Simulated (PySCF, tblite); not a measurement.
**C₈H₈Si: geometry, infrared bands and NMR shifts**

Aim: predict the infrared bands and NMR shifts of C₈H₈Si (`C#C[SiH2]c1ccccc1`).

The runs use tblite 0.8.0 and PySCF 2.14.0, with density-fitted response routines of our own; the level of theory stands in each step. All values are computed, except where a source is named. Atoms are numbered from 0 throughout.

**1. Starting geometry**

17 atoms, charge 0, multiplicity 1; geometry from: force field or distance geometry start.

Bonds of the start (Å): C0–C1 1.23, C1–Si2 1.80, Si2–C3 1.85, C3–C4 1.37, C4–C5 1.40, C5–C6 1.38, C6–C7 1.38, C7–C8 1.39, C8–C3 1.39, C0–H9 1.06, Si2–H10 1.47, Si2–H11 1.47, C4–H12 1.08, C5–H13 1.08, C6–H14 1.08, C7–H15 1.09, C8–H16 1.09.

**2. Geometry optimisation with GFN2-xTB**

The job: settings as JSON, then the geometry in Å.

```
{"job": {"kind": "relax", "xc": "GFN2-xTB", "basis": "xTB"}, "charge": 0, "multiplicity": 1}
C      3.953000     0.255200     0.483800
C      2.929300    -0.343700     0.144200
Si     1.456700    -1.256400    -0.362200
C     -0.065700    -0.295200     0.062700
C     -0.094300     1.068000     0.192300
C     -1.308600     1.677200     0.520000
C     -2.454700     0.949400     0.738300
C     -2.414300    -0.422600     0.631000
C     -1.216100    -1.031400     0.293300
H      4.832100     0.781800     0.763400
H      1.503200    -1.460700    -1.819700
H      1.334000    -2.547000     0.338100
H      0.786100     1.667100     0.029200
H     -1.385300     2.753700     0.624400
H     -3.403800     1.400400     1.005500
H     -3.273800    -1.067600     0.793100
H     -1.184800    -2.116200     0.202000
```

Started as:

```bash
> OMP_NUM_THREADS=1 python probes_run.py task.json out
```

One launch serves the whole session: the jobs run in the order shown.

The log of the run:

```text
step      E/eV     max force
  0    -621.12014    4.224
  1    -620.91790   10.127
  2    -621.23534    0.729
  3    -621.24749    0.404
  4    -621.25716    0.302
  5    -621.26734    0.372
  6    -621.27151    0.183
  7    -621.27611    0.174
  8    -621.27988    0.222
  9    -621.28368    0.215
 10    -621.28661    0.151
 11    -621.28895    0.148
 12    -621.29099    0.143
 13    -621.29286    0.141
 14    -621.29420    0.089
 15    -621.29507    0.072
 16    -621.29579    0.092
 17    -621.29660    0.095
 18    -621.29744    0.086
 19    -621.29815    0.069
 20    -621.29873    0.059
 21    -621.29932    0.069
 22    -621.29994    0.078
 23    -621.30047    0.074
 24    -621.30081    0.039
 25    -621.30107    0.043
 26    -621.30133    0.046
 27    -621.30154    0.045
 28    -621.30167    0.032
 29    -621.30175    0.028
 30    -621.30184    0.030
 31    -621.30195    0.041
 32    -621.30211    0.043
 33    -621.30234    0.052
 34    -621.30264    0.053
 35    -621.30297    0.038
 36    -621.30326    0.046
 37    -621.30349    0.033
 38    -621.30369    0.043
 39    -621.30394    0.043
 40    -621.30423    0.062
 41    -621.30451    0.054
 42    -621.30471    0.036
 43    -621.30485    0.027
 44    -621.30495    0.027
 45    -621.30501    0.023
 46    -621.30507    0.019
 47    -621.30515    0.021
 48    -621.30524    0.034
 49    -621.30533    0.033
 50    -621.30539    0.019
 51    -621.30542    0.013
 52    -621.30544    0.013
 53    -621.30546    0.018
 54    -621.30550    0.021
 55    -621.30555    0.019
 56    -621.30559    0.019
 57    -621.30564    0.020
 58    -621.30569    0.022
 59    -621.30576    0.019
 60    -621.30583    0.022
 61    -621.30590    0.017
 62    -621.30595    0.016
 63    -621.30600    0.015
 64    -621.30603    0.018
 65    -621.30607    0.017
 66    -621.30610    0.018
 67    -621.30613    0.014
 68    -621.30615    0.017
 69    -621.30617    0.015
 70    -621.30618    0.008
```

Relaxation path: (not every step is listed) (the energy doesn't fall at every step)

```csv
step,energy from step 0 (eV),largest force (eV/Å)
0,0.0000,4.2242
1,0.2022,10.1274
2,-0.1152,0.7293
3,-0.1273,0.4037
4,-0.1370,0.3019
5,-0.1472,0.3719
6,-0.1514,0.1832
7,-0.1560,0.1737
8,-0.1597,0.2224
13,-0.1727,0.1408
18,-0.1773,0.0861
23,-0.1803,0.0741
28,-0.1815,0.0322
33,-0.1822,0.0524
38,-0.1835,0.0434
43,-0.1847,0.0272
48,-0.1851,0.0336
53,-0.1853,0.0181
58,-0.1856,0.0222
63,-0.1859,0.0151
65,-0.1859,0.0172
66,-0.1860,0.0179
67,-0.1860,0.0144
68,-0.1860,0.0170
69,-0.1860,0.0148
70,-0.1860,0.0082
```

Distances of close pairs at the start and the end, largest changes first:

```csv
bond,before (Å),after (Å),change (Å)
C1–Si2,1.805,1.851,+0.046
Si2–C3,1.850,1.890,+0.040
C0–C1,1.234,1.202,-0.032
C3–C4,1.370,1.392,+0.022
C4–C5,1.398,1.383,-0.014
C5–C6,1.375,1.385,+0.010
C0–H9,1.062,1.053,-0.010
C6–C7,1.377,1.385,+0.008
```

The end geometry stands in the next job.

**3. Vibrational analysis with GFN2-xTB**

The job: settings as JSON, then the geometry in Å.

```
{"job": {"kind": "ir", "xc": "GFN2-xTB", "basis": "xTB"}, "charge": 0, "multiplicity": 1}
C      3.863517     0.359366     0.492879
C      2.928431    -0.305129     0.133536
Si     1.480615    -1.321975    -0.409485
C     -0.089685    -0.392697     0.082062
C     -0.100476     0.993566     0.206595
C     -1.259402     1.672939     0.536300
C     -2.435885     0.973951     0.747963
C     -2.443397    -0.405949     0.633146
C     -1.280423    -1.077955     0.304005
H      4.683212     0.938773     0.809857
H      1.543399    -1.482636    -1.869674
H      1.531438    -2.622441     0.270670
H      0.815887     1.544666     0.046401
H     -1.246073     2.749700     0.630611
H     -3.343926     1.500867     1.003683
H     -3.357847    -0.956985     0.802494
H     -1.296383    -2.156029     0.218510
```

The log of the run:

```text
mode    cm-1     km/mol
  1       9.9      0.01
  2      70.4      0.10
  3     143.1      0.38
  4     203.4      0.67
  5     210.5      1.36
  6     276.1      8.42
  7     357.1      0.01
  8     384.7      7.95
  9     406.5     19.83
 10     495.5    108.68
 11     566.1      4.36
 12     589.4      0.18
 13     651.5     24.34
 14     663.7      7.26
 15     675.8     44.30
 16     682.0     42.36
 17     683.9     42.97
 18     733.2     50.18
 19     743.8    324.09
 20     772.8    262.72
 21     880.3      0.03
 22     903.3      0.27
 23     930.3      0.02
 24     934.1      0.00
 25     978.0      1.55
 26    1086.6      0.74
 27    1122.8      0.87
 28    1154.8     29.14
 29    1183.4      0.07
 30    1210.3      2.21
 31    1291.0      2.15
 32    1312.8      0.31
 33    1421.2      3.45
 34    1468.7      6.89
 35    1578.1      1.36
 36    1596.2      2.83
 37    2194.3    416.72
 38    2210.0     96.83
 39    2213.9    188.41
 40    3057.6     21.61
 41    3062.7      7.66
 42    3068.8     21.90
 43    3074.4    122.38
 44    3084.6     65.51
 45    3350.6      2.77
```

The strongest bands and the atoms that carry them (share of the mass-weighted mode):

```csv
cm⁻¹,km/mol,atoms
496,108.7,"H10 26 %, H11 25 %, Si2 16 %"
744,324.1,"Si2 31 %, H10 17 %, H11 14 %"
773,262.7,"H11 46 %, H10 46 %"
2194,416.7,H10 87 %
2210,96.8,"C1 47 %, C0 29 %, H11 15 %"
2214,188.4,H11 73 %
3074,122.4,"H13 31 %, H15 28 %, H12 25 %"
3085,65.5,"H14 50 %, H13 19 %, H15 16 %"
```

**4. NMR shieldings: PBE0/pcSseg-1**

Same as in step 3 but for these lines:

```diff
@@ -1,2 +1,2 @@
-{"job": {"kind": "ir", "xc": "GFN2-xTB", "basis": "xTB"}, "charge": 0, "multiplicity": 1}
+{"job": {"kind": "nmr", "xc": "PBE0", "basis": "pcSseg-1"}, "charge": 0, "multiplicity": 1}
 C      3.863517     0.359366     0.492879
```

With the program's defaults for keys left out, this is: GIAO PBE0/pcSseg-1 NMR shielding, non-relativistic, gas phase.

The log of the run:

```text
coarse grid: 15272 points
cycle   1  E = -598.4348853980  dE =  1.359e+00  |g| = 4.619e-01  |ddm| = 4.114e+00
cycle   2  E = -598.4303100877  dE =  4.575e-03  |g| = 4.859e-01  |ddm| = 1.175e+00
cycle   3  E = -598.4911208200  dE = -6.081e-02  |g| = 9.722e-02  |ddm| = 5.495e-01
cycle   4  E = -598.4926313689  dE = -1.511e-03  |g| = 5.766e-02  |ddm| = 1.045e-01
cycle   5  E = -598.4934844342  dE = -8.531e-04  |g| = 8.861e-03  |ddm| = 5.125e-02
cycle   6  E = -598.4935019036  dE = -1.747e-05  |g| = 3.249e-03  |ddm| = 1.108e-02
cycle   7  E = -598.4935046654  dE = -2.762e-06  |g| = 9.079e-04  |ddm| = 3.825e-03
final grid: 144568 points
cycle   8  E = -598.5477456273  dE = -3.160e-05  |g| = 7.142e-03  |ddm| = 4.770e-02
cycle   9  E = -598.5477424193  dE =  3.208e-06  |g| = 8.023e-03  |ddm| = 1.699e-02
cycle  10  E = -598.5477595708  dE = -1.715e-05  |g| = 9.192e-04  |ddm| = 8.769e-03
cycle  11  E = -598.5477597591  dE = -1.883e-07  |g| = 3.954e-04  |ddm| = 1.264e-03
cycle  12  E = -598.5477598027  dE = -4.355e-08  |g| = 6.290e-05  |ddm| = 4.328e-04
cycle  13  E = -598.5477598032  dE = -4.998e-10  |g| = 4.572e-05  |ddm| = 8.793e-05
cycle  14  E = -598.5477598037  dE = -5.075e-10  |g| = 1.148e-05  |ddm| = 3.894e-05
converged SCF energy = -598.5477598037

GIAO shielding tensors (ppm)
atom      isotropic    diamagn.    paramagn.     s11        s22        s33       span
  0 C       81.791     260.166    -178.375     -5.057     -0.395    250.823    255.880
  1 C      100.471     259.567    -159.096      3.074     10.231    288.109    285.036
  2 Si     416.306     881.007    -464.701    376.176    423.327    449.414     73.238
  3 C       51.688     260.470    -208.782    -47.495     12.935    189.625    237.120
  4 C       45.309     253.235    -207.926    -71.116     29.336    177.707    248.823
  5 C       53.320     253.634    -200.314    -59.289     41.104    178.146    237.435
  6 C       51.147     254.455    -203.308    -60.607     34.933    179.115    239.722
  7 C       53.957     253.473    -199.516    -57.959     41.707    178.124    236.083
  8 C       46.986     252.103    -205.117    -69.573     36.468    174.063    243.636
  9 H       29.663      32.888      -3.224     24.192     24.933     39.865     15.673
 10 H       26.575      28.116      -1.541     23.088     25.207     31.432      8.344
 11 H       26.686      28.127      -1.440     22.385     25.995     31.679      9.294
 12 H       23.482      34.197     -10.715     18.929     22.358     29.160     10.231
 13 H       23.978      31.074      -7.097     20.505     24.175     27.254      6.748
 14 H       24.017      29.460      -5.443     20.766     24.452     26.832      6.066
 15 H       24.066      29.642      -5.576     20.643     24.527     27.027      6.383
 16 H       23.988      31.918      -7.930     19.959     23.164     28.840      8.881
```

Run time: 2 min. Hardware: 1 thread of Intel Xeon at 2.50GHz, shared host; peak memory 0.88 GiB.

Shifts follow as δ = σ(reference) − σ, with reference shieldings (ppm) from runs at the same level and on the same kind of geometry: 1H TMS 31.72, 13C TMS 186.9, 29Si TMS 349.2. The references are single molecules in the gas phase. Atoms listed in one row are averaged.

```csv
atoms,environment,σ (ppm),δ (ppm),δ scaled to CDCl3
"C4, C8",aromatic CH,46.1,140.8,135.5
C6,aromatic CH,51.1,135.8,130.6
C3,substituted aromatic carbon,51.7,135.2,130.1
"C5, C7",aromatic CH,53.6,133.3,128.2
C0,terminal alkyne carbon,81.8,105.1,100.7
C1,alkyne carbon,100.5,86.5,82.5
"H12, H16",hydrogen on an aromatic CH,23.74,7.98,7.63
H14,hydrogen on an aromatic CH,24.02,7.70,7.37
"H13, H15",hydrogen on an aromatic CH,24.02,7.70,7.36
"H10, H11",hydrogen on a silicon bonded to 2 C,26.63,5.09,–
H9,hydrogen on a terminal alkyne carbon,29.66,2.05,2.04
Si2,"silicon bonded to 2 C, 2 H",416.3,-67.1,–
```

The scaled column applies a straight-line fit of computed shieldings to shifts measured in CDCl3 (root-mean-square error 0.16 ppm for H, 1.9 ppm for C).

The run also stored atomic charges by several schemes (e):

```csv
atoms,Mulliken,IAO,Hirshfeld,ESP fit
C0,-0.18,-0.19,-0.08,-0.35
C1,-0.20,-0.32,-0.15,-0.14
Si2,0.77,0.78,0.36,0.40
C3,-0.39,-0.28,-0.09,-0.06
"C4, C8",-0.06,-0.14,-0.05,-0.14
"C5, C7",-0.07,-0.15,-0.05,-0.15
C6,-0.08,-0.14,-0.04,-0.12
```

Mayer bond orders: C0–C1 2.55, C1–Si2 0.93, Si2–C3 0.87, C3–C4 1.42, C4–C5 1.45, C5–C6 1.43, C6–C7 1.43, C7–C8 1.45, C8–C3 1.42.

Ring of atoms C3, C4, C5, C6, C7, C8: NICS(0) -7.9, NICS(1) -11.3, NICS(1)zz -28.9 ppm.

The fields below are evaluated on a grid from the run's orbitals.

Frontier orbitals at PBE0/pcSseg-1, with the share of their density that lies nearest to each atom:

```csv
orbital,energy (eV),lies on
HOMO,-7.45,4 C atoms about 21 % each
LUMO,-0.68,"C3, C6 about 20 % each; C8 10 %; C4, C5 about 7 % each"
```

ELF in a plane through or near 9 of the atoms.

Ten even steps from '0' (0.00) to '9' (1.00):
```
0000000000000000000000000000
0000000000000000000000000000
0000000000000000000000000000
0000000000000002782000000000
0000000000000005997000000000
0001784220036204994001000000
0004997542069624672179600000
0003895675049758357699910000
0001462686203526483299900000
0001368666513883036643100000
0000367528647224145710000000
0000135687129567385587100000
0000001132205352675999500000
0000000049873049941799200000
0000000079994079960164000000
0000000069993049960000000000
0000000015740004400000000000
0000000000000000000000000000
0000000000000000000000000000
0000000000000000000000000000
```
The map spans 14.1 Å across and 10.3 Å up, centred on the molecule. Atoms in the plane (x, y in Å): C0 (-3.7, 0.9), C1 (-2.9, 0.1), C3 (0.0, -0.4), C6 (2.6, 0.7), C7 (2.4, -0.7), C8 (1.1, -1.2), H14 (3.6, 1.1), H15 (3.3, -1.3), H16 (1.0, -2.3).

log10 of the density (e/Å³) in the same plane.

Ten even steps from ' ' (-4.0) to '@' (1.6):
```
                                                        
                                                        
                              ..::::..                  
          ......          ..::--====--::                
      ..::--::::::....::::----==++++==--::..            
    ..--========--------======++****++==----::..        
    ..--++****++====--==++++++**####**++++==--::        
    ::==++**####**++==++****##############**==::..      
    ::--++**%%####**++==++######**##@@%%##**==::..      
    ..--==**####@@##**++**####**++**####**++--::        
    ..--==++**##%%##******####****######**==--..        
      ::--==++******##****##########@@##**++--..        
      ..::--====++**##********##@@######**++--..        
          ..----++**##**++++++####**++++++==--..        
          ..::--++******++==++####++======--::          
            ..::==++++++==--==++++==--::::..            
            ....::--------::::----::..                  
                ..::::::..........                      
                    ....                                
                                                        
```
The map spans 14.1 Å across and 10.3 Å up, centred on the molecule. Atoms in the plane (x, y in Å): C0 (-3.7, 0.9), C1 (-2.9, 0.1), C3 (0.0, -0.4), C6 (2.6, 0.7), C7 (2.4, -0.7), C8 (1.1, -1.2), H14 (3.6, 1.1), H15 (3.3, -1.3), H16 (1.0, -2.3).

On the surface of density 0.002 e/bohr³ the electrostatic potential runs from -0.77 V near C1 to 1.49 V near H9.

**5. Outcome**

| quantity | value |
| --- | --- |
| strongest single infrared mode (GFN2-xTB) | 2194 cm⁻¹, 417 km/mol |
| zero-point energy (GFN2-xTB) | 76.8 kcal/mol |
| 13C shifts against TMS (PBE0/pcSseg-1, means over atoms taken as alike) | 140.8, 135.8, 135.2, 133.3, 105.1, 86.5 ppm |
| 1H shifts against TMS (PBE0/pcSseg-1, means over atoms taken as alike) | 7.98, 7.70, 7.70, 5.09, 2.05 ppm |
| 29Si shifts against TMS (PBE0/pcSseg-1) | -67.1 ppm |
| surface potential, least and greatest | -0.77 V and 1.49 V |

**Reading.** Relaxing lowered the energy by 0.186 eV in 70 steps; the bonded pair that moved most is C1–Si2, from 1.805 to 1.851 Å. No mode is imaginary among the 45: a minimum at this level. The strongest single mode, at 2194 cm⁻¹, moves mainly H10. GFN2-xTB is a fitted tight-binding method: band positions and strengths are rough. Its intensities can rank the bands wrongly. At PBE0/pcSseg-1: The largest span, 285 ppm, is at C1, where the paramagnetic term is -159 ppm. NICS(1)zz of -29 ppm above the planar ring from C3 marks a diatropic (aromatic) ring current. At PBE0/pcSseg-1, counted by nearest atom on the grid, the HOMO lies on 4 C atoms about 21 % each, the LUMO on C3, C6 about 20 % each; C8 10 %.
